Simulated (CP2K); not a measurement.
**C2H3F2Si (SMILES [H]/[C]=C\[SiH](F)F) at PM6**

Aim: the energy change on altering one bond length of C2H3F2Si at PM6, from 2 runs. 

The results are computed with CP2K 2026.2.

4 further runs of the same task are left out: 1 that didn't finish, 3 set aside as unsound or not needed. Runs told in other sessions of the task aren't counted.

### Step 1. The molecule

C2H3F2Si: 8 atoms, total charge 0, spin state doublet. SMILES: `[H]/[C]=C\[SiH](F)F`. The coordinates come from a PBE0-D4/def2-TZVP relaxation. This is one conformer, not always the lowest.

Bond lengths: C1–C2 1.305 Å, C2–Si3 1.846 Å, Si3–F4 1.587 Å, Si3–F5 1.588 Å, C1–H6 1.082 Å, C2–H7 1.092 Å, Si3–H8 1.474 Å. Angles: C1–C2–Si3 118.6°, C2–Si3–F4 110.3°, C2–Si3–F5 110.3°, F4–Si3–F5 106.1°, C1–C2–H7 120.9°, Si3–C2–H7 120.5°, C2–C1–H6 137.1°, C2–Si3–H8 112.0°, F4–Si3–H8 108.9°, F5–Si3–H8 108.9°.

### Step 2. The energy at PM6

Input file molecule.pdb:

```
HETATM    1 C    MOL A   1       0.855   0.475   1.494  1.00  0.00           C
HETATM    2 C    MOL A   1       0.949   0.120   0.242  1.00  0.00           C
HETATM    3 Si   MOL A   1      -0.602  -0.241  -0.692  1.00  0.00          SI
HETATM    4 F    MOL A   1      -0.572  -1.723  -1.260  1.00  0.00           F
HETATM    5 F    MOL A   1      -0.720   0.713  -1.956  1.00  0.00           F
HETATM    6 H    MOL A   1       0.064   0.636   2.215  1.00  0.00           H
HETATM    7 H    MOL A   1       1.922   0.037  -0.246  1.00  0.00           H
HETATM    8 H    MOL A   1      -1.803  -0.074   0.146  1.00  0.00           H
END
```

Input file run.inp:

```
&GLOBAL
  PROJECT run
  RUN_TYPE ENERGY
  PRINT_LEVEL MEDIUM
&END GLOBAL

&FORCE_EVAL
  METHOD QS
  &DFT
    CHARGE 0
    MULTIPLICITY 2
    UKS T
    &QS
      METHOD PM6
      EPS_DEFAULT 1.0E-10
      &SE
        &COULOMB
          CUTOFF [angstrom] 50
          RC_RANGE [angstrom] 0
        &END COULOMB
        &EXCHANGE
          CUTOFF [angstrom] 50
          RC_RANGE [angstrom] 0
        &END EXCHANGE
      &END SE
    &END QS
    &POISSON
      PERIODIC NONE
      POISSON_SOLVER ANALYTIC
    &END POISSON
    &SCF
      SCF_GUESS ATOMIC
      EPS_SCF 1.0E-07
      MAX_SCF 30
      &OT ON
        MINIMIZER DIIS
        PRECONDITIONER FULL_ALL
      &END OT
      &OUTER_SCF
        EPS_SCF 1.0E-07
        MAX_SCF 5
      &END OUTER_SCF
    &END SCF
    &PRINT
      &MOMENTS
        PERIODIC F
        REFERENCE COM
        MAX_MOMENT 1
      &END MOMENTS
      &MO_CUBES
        NLUMO 1
        NHOMO -1
        WRITE_CUBE F
      &END MO_CUBES
      &HIRSHFELD OFF
      &END HIRSHFELD
    &END PRINT
  &END DFT
  &SUBSYS
    &CELL
      ABC [angstrom] 11.7 10.4 12.2
      PERIODIC NONE
    &END CELL
    &TOPOLOGY
      COORD_FILE_NAME molecule.pdb
      COORD_FILE_FORMAT PDB
      CONN_FILE_FORMAT OFF
      &CENTER_COORDINATES
      &END CENTER_COORDINATES
    &END TOPOLOGY
  &END SUBSYS
&END FORCE_EVAL
```

Launch:

```sh
OMP_NUM_THREADS=1 cp2k.psmp -i run.inp > run.out 2>&1
```

The program printed:

```text
CP2K| version string:                                       CP2K version 2026.2
[...]
 GLOBAL| Method name                                                        CP2K
[...]
 GLOBAL| Run type                                                         ENERGY
[...]
                             - Atoms:                                          8
[...]
                             - Spherical basis functions:                     28
[...]
 Number of electrons:                                                         15
[...]
     1 OT DIIS     0.15E+00    0.0     0.18206391       -42.6865748936 -4.27E+01
[...]
    17 OT DIIS     0.15E+00    0.0     0.00000006       -47.8738618487 -1.52E-10
  *** SCF run converged in    17 steps ***
  Core-core repulsion energy [eV]:                           1786.94429267088640
  Core Hamiltonian energy [eV]:                             -2171.25437646736191
  Two-electron integral energy [eV]:                        -1836.80789532750032
  Electronic energy [eV]:                                   -3089.65832413111184
  Total energy [eV]:                                        -1302.71403146022567
  Atomic reference energy [eV]:                              1296.82505162736516
  Heat of formation [kcal/mol]:                              -135.80311187642391
[...]
 SE_DIPOLE| Moment [Debye]          0.31933685      -0.44654880      -1.63979343
 SE_DIPOLE| Derivative [a.u.]       0.00000000       0.00000000       0.00000000
 *** WARNING in qs_scf_post_se.F:140 :: Printing of MO cube files not ***
 *** implemented for Semi-Empirical method.                           ***
 ENERGY| Total FORCE_EVAL ( QS ) energy [hartree]            -47.873861848681777
[...]
```

Run time: 0.78 s. Hardware: 1 thread of Arm Neoverse V2, shared host.

### Step 3. The distorted shape

Input file molecule.pdb:

```
HETATM    1 C    MOL A   1       0.840   1.216   1.779  1.00  0.00           C
HETATM    2 C    MOL A   1       0.933   0.861   0.526  1.00  0.00           C
HETATM    3 Si   MOL A   1      -0.618   0.500  -0.408  1.00  0.00          SI
HETATM    4 F    MOL A   1      -0.572  -1.723  -1.260  1.00  0.00           F
HETATM    5 F    MOL A   1      -0.735   1.455  -1.671  1.00  0.00           F
HETATM    6 H    MOL A   1       0.048   1.377   2.499  1.00  0.00           H
HETATM    7 H    MOL A   1       1.906   0.778   0.038  1.00  0.00           H
HETATM    8 H    MOL A   1      -1.818   0.667   0.431  1.00  0.00           H
END
```

Input file molecule.inp:

```
&GLOBAL
 PROJECT_NAME molecule
 RUN_TYPE ENERGY
 PRINT_LEVEL MEDIUM
&END GLOBAL
&FORCE_EVAL
 METHOD Quickstep
 &DFT
  CHARGE 0
  MULTIPLICITY 2
  UKS T
  &QS
   METHOD PM6
   EPS_DEFAULT 1.0E-10
   &SE
    &COULOMB
     CUTOFF [angstrom] 50
     RC_RANGE [angstrom] 0
    &END COULOMB
    &EXCHANGE
     CUTOFF [angstrom] 50
     RC_RANGE [angstrom] 0
    &END EXCHANGE
   &END SE
  &END QS
  &POISSON
   PERIODIC NONE
   POISSON_SOLVER ANALYTIC
  &END POISSON
  &SCF
   SCF_GUESS ATOMIC
   EPS_SCF 1.0E-07
   MAX_SCF 30
   &OT ON
    MINIMIZER DIIS
    PRECONDITIONER FULL_ALL
   &END OT
   &OUTER_SCF
    EPS_SCF 1.0E-07
    MAX_SCF 5
   &END OUTER_SCF
  &END SCF
  &PRINT
   &MOMENTS
    PERIODIC F
    REFERENCE COM
    MAX_MOMENT 1
   &END MOMENTS
   &MO_CUBES
    NLUMO 1
    NHOMO -1
    WRITE_CUBE F
   &END MO_CUBES
   &HIRSHFELD OFF
   &END HIRSHFELD
  &END PRINT
 &END DFT
 &SUBSYS
  &CELL
   ABC [angstrom] 11.7 11.2 12.2
   PERIODIC NONE
  &END CELL
  &TOPOLOGY
   COORD_FILE_NAME molecule.pdb
   COORD_FILE_FORMAT PDB
   CONN_FILE_FORMAT OFF
   &CENTER_COORDINATES
   &END CENTER_COORDINATES
  &END TOPOLOGY
 &END SUBSYS
&END FORCE_EVAL
```

Launch:

```sh
OMP_NUM_THREADS=1 cp2k.psmp -i molecule.inp -o molecule.out
```

The program printed:

```text
CP2K| version string:                                       CP2K version 2026.2
[...]
 GLOBAL| Method name                                                        CP2K
[...]
 GLOBAL| Run type                                                         ENERGY
[...]
                             - Atoms:                                          8
[...]
                             - Spherical basis functions:                     28
[...]
 Number of electrons:                                                         15
[...]
     1 OT DIIS     0.15E+00    0.0     0.18051796       -42.8558885046 -4.29E+01
[...]
    23 OT DIIS     0.15E+00    0.0     0.00000006       -47.7444773106 -9.63E-12
  *** SCF run converged in    23 steps ***
  Core-core repulsion energy [eV]:                           1654.76004332296884
  Core Hamiltonian energy [eV]:                             -2185.13399890227538
  Two-electron integral energy [eV]:                        -1537.63868710209408
  Electronic energy [eV]:                                   -2953.95334245332242
  Total energy [eV]:                                        -1299.19329913035381
  Atomic reference energy [eV]:                              1296.82505162736516
  Heat of formation [kcal/mol]:                               -54.61308914743005
[...]
 SE_DIPOLE| Moment [Debye]          0.28510652      -4.41526285      -3.55670923
 SE_DIPOLE| Derivative [a.u.]       0.00000000       0.00000000       0.00000000
 *** WARNING in qs_scf_post_se.F:140 :: Printing of MO cube files not ***
 *** implemented for Semi-Empirical method.                           ***
 ENERGY| Total FORCE_EVAL ( QS ) energy [hartree]            -47.744477310635816
[...]
```

Run time: 0.86 s. Hardware: 1 thread of Arm Neoverse V2, shared host.

### Step 4. What came out

Level: PM6.

```
                                                          quantity            value
                                         first shape: total energy     -47.87386 Eh
                                        first shape: dipole moment           1.73 D
                                    first shape: heat of formation  -135.8 kcal/mol
                                     distorted shape: total energy     -47.74448 Eh
                                    distorted shape: dipole moment           5.68 D
                                distorted shape: heat of formation   -54.6 kcal/mol
energy change with the Si3–F4 bond stretched from 1.587 to 2.381 Å         3.521 eV
```

With the Si3–F4 bond stretched from 1.587 to 2.381 Å the energy rises by 3.52 eV (340 kJ/mol). The first shape isn't relaxed at this level, so the change isn't measured from a minimum.
